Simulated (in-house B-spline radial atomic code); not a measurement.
# Bh²⁸⁺: parity violation, electron EDM and field shifts

Aim: for Bh²⁸⁺, one electron outside the core [Xe] 4f14 5d10, the dipole amplitudes that the weak charge of the nucleus induces, the enhancement of an electron EDM and the field-shift constants, at three levels.

Method: Dirac-Hartree-Fock, RPA and Brueckner orbitals, sums over states, B-spline basis. Code: an in-house B-spline radial atomic code, version 1.

## (1) The system

- element: bohrium (Z = 107)
- charge: +28
- closed core: [Xe] 4f14 5d10
- nucleus: mass number 270, rms radius 5.973 fm

## (2) The run and its levels

The run's settings:

```ini
basis_form = 2
Z = 107
core_configuration = [Xe] 4f14 5d10
rms_radius = 5.973322202599964
mass_number = 270
speed_of_light = 137.035999084
box_radius = 2.414
lmax = 6
intervals = 56
virtual_cutoff = 22898.0
```

On the command line:

```bash
$ python run_mb.py task.json out
```

task.json holds these settings.

From the run's result record (rounded, not every field):

```text
{
  "status": "converged",
  "levels_used [hartree]": {
    "6s1/2": [-26.02115, -26.1428],
    "7s1/2": [-16.38572, -16.42746],
    "8s1/2": [-9.899652, -9.933271],
    "6p1/2": [-24.3745, -24.50034],
    "7p1/2": [-15.50616, -15.55006],
    "8p1/2": [-9.123262, -9.160569],
    "6p3/2": [-22.0436, -22.15318],
    "7p3/2": [-14.21299, -14.25601],
    "8p3/2": [-7.650367, -7.690559],
    "6d3/2": [-19.57765, -19.66125],
    "7d3/2": [-12.71725, -12.75842],
    "8d3/2": [-6.151619, -6.194643],
    "6d5/2": [-19.17865, -19.25511],
    "7d5/2": [-12.44709, -12.48664],
    "8d5/2": [-5.799814, -5.842006]
  },
  "lowest_core_excitation [hartree]": 6.4806
}
```

Run time: 57 s. Hardware: 1 thread of Arm Neoverse V1, shared host; peak memory 0.29 GiB.

States that the finite box pushes up (7d5/2, 8d3/2, 8d5/2, 8p1/2, 8p3/2, 8s1/2) are left out of the tables; the next lower states can be squeezed a little too.

Valence levels (eV):

| state | DHF | Brueckner | shift |
| --- | --- | --- | --- |
| 6s1/2 | -708.072 | -711.382 | -3.31 |
| 7s1/2 | -445.878 | -447.014 | -1.14 |
| 6p1/2 | -663.264 | -666.688 | -3.42 |
| 7p1/2 | -421.944 | -423.139 | -1.19 |
| 6p3/2 | -599.837 | -602.819 | -2.98 |
| 7p3/2 | -386.755 | -387.926 | -1.17 |
| 6d3/2 | -532.735 | -535.010 | -2.27 |
| 7d3/2 | -346.054 | -347.174 | -1.12 |
| 6d5/2 | -521.878 | -523.958 | -2.08 |

## (3) Parity-violating amplitudes

In the record:

```text
{
  "pnc": [
    ["7s1/2", "6s1/2", 0.099975, 0.083335, 0.08204],
    ["6d3/2", "6s1/2", 0.8788, 0.77605, 0.78187],
    ["7p1/2", "6p1/2", 0.11654, 0.10693, 0.10784],
    ["6p3/2", "6p1/2", 1.083, 0.94757, 0.95267],
    ["8s1/2", "6s1/2", 0.063318, 0.04882, 0.048192]
  ]
}
```

Size of E1 per unit weak charge (10⁻¹¹ e bohr):

| pair of states | DHF | RPA | Brueckner + RPA |
| --- | --- | --- | --- |
| 7s1/2 – 6s1/2 | 0.09997 | 0.08334 | 0.08204 |
| 6d3/2 – 6s1/2 | 0.8788 | 0.7761 | 0.7819 |
| 7p1/2 – 6p1/2 | 0.1165 | 0.1069 | 0.1078 |
| 6p3/2 – 6p1/2 | 1.083 | 0.9476 | 0.9527 |

## (4) T-violating constants

In the record:

```text
{
  "edm": [
    ["6s1/2", 1510.0, 1293.7, 1304.2, -12.514, -10.733, -10.821],
    ["7s1/2", 2256.5, 2182.5, 2191.1, -18.705, -18.101, -18.172],
    ["6p1/2", -1618.2, -1408.4, -1417.1, 13.412, 11.685, 11.757],
    ["7p1/2", -2348.7, -2286.2, -2295.7, 19.469, 18.961, 19.04]
  ]
}
```

Enhancement factor of the electron EDM:

| state | DHF | RPA | Brueckner + RPA |
| --- | --- | --- | --- |
| 6s1/2 | 1510 | 1294 | 1304 |
| 7s1/2 | 2256 | 2182 | 2191 |
| 6p1/2 | -1618 | -1408 | -1417 |
| 7p1/2 | -2349 | -2286 | -2296 |

## (5) Response to the nuclear radius

In the record:

```text
{
  "field_shift [state, GHz/fm^2 (three levels)]": [
    ["6s1/2", 6280.3, 6239.5, 6280.3],
    ["7s1/2", 3147.5, 3104.0, 3114.1],
    ["6p1/2", 1221.5, 935.4, 945.31],
    ["7p1/2", 641.89, 482.79, 484.69],
    ["6p3/2", 0.014459, -216.92, -221.34],
    ["7p3/2", 0.0086271, -128.01, -128.84],
    ["6d3/2", 0.00023467, -194.72, -198.88],
    ["7d3/2", 0.00016043, -128.07, -129.11],
    ["6d5/2", 1.0336e-08, -187.03, -190.42],
    ["7d5/2", 7.2197e-09, -125.87, -126.68]
  ]
}
```

Field-shift constants (GHz/fm²):

| state | DHF | RPA | Brueckner + RPA |
| --- | --- | --- | --- |
| 6s1/2 | 6280 | 6240 | 6280 |
| 7s1/2 | 3148 | 3104 | 3114 |
| 6p1/2 | 1222 | 935.4 | 945.3 |
| 7p1/2 | 641.9 | 482.8 | 484.7 |
| 6p3/2 | 0.01446 | -216.9 | -221.3 |
| 7p3/2 | 0.008627 | -128.0 | -128.8 |
| 6d3/2 | 0.0002347 | -194.7 | -198.9 |
| 7d3/2 | 0.0001604 | -128.1 | -129.1 |

## (6) Summary of results

```
                               quantity                   value
E1 (7s1/2 – 6s1/2) per unit weak charge  0.08204 × 10⁻¹¹ e bohr
                 EDM enhancement, 6s1/2                    1304
 atomic EDM per C_SP and nucleon, 6s1/2     -10.82 × 10⁻²⁰ e cm
                     field shift, 6s1/2            6280 GHz/fm²
```

In words: For 7s1/2 – 6s1/2 core polarisation (RPA) moves the amplitude by -17 % and the Brueckner orbitals by a further -1.6 %. The EDM enhancement of 6s1/2 is 1304, so in that state the EDM exceeds the electron's own. These effects come from s and p1/2 electrons at the nucleus and grow steeply with Z. 6p3/2 has no density at the nucleus, so its DHF field shift is near zero; the RPA value, -217 GHz/fm², comes from the core's response and has the opposite sign to that of the s states. Breit, QED, the neutron skin and higher orders are left out.
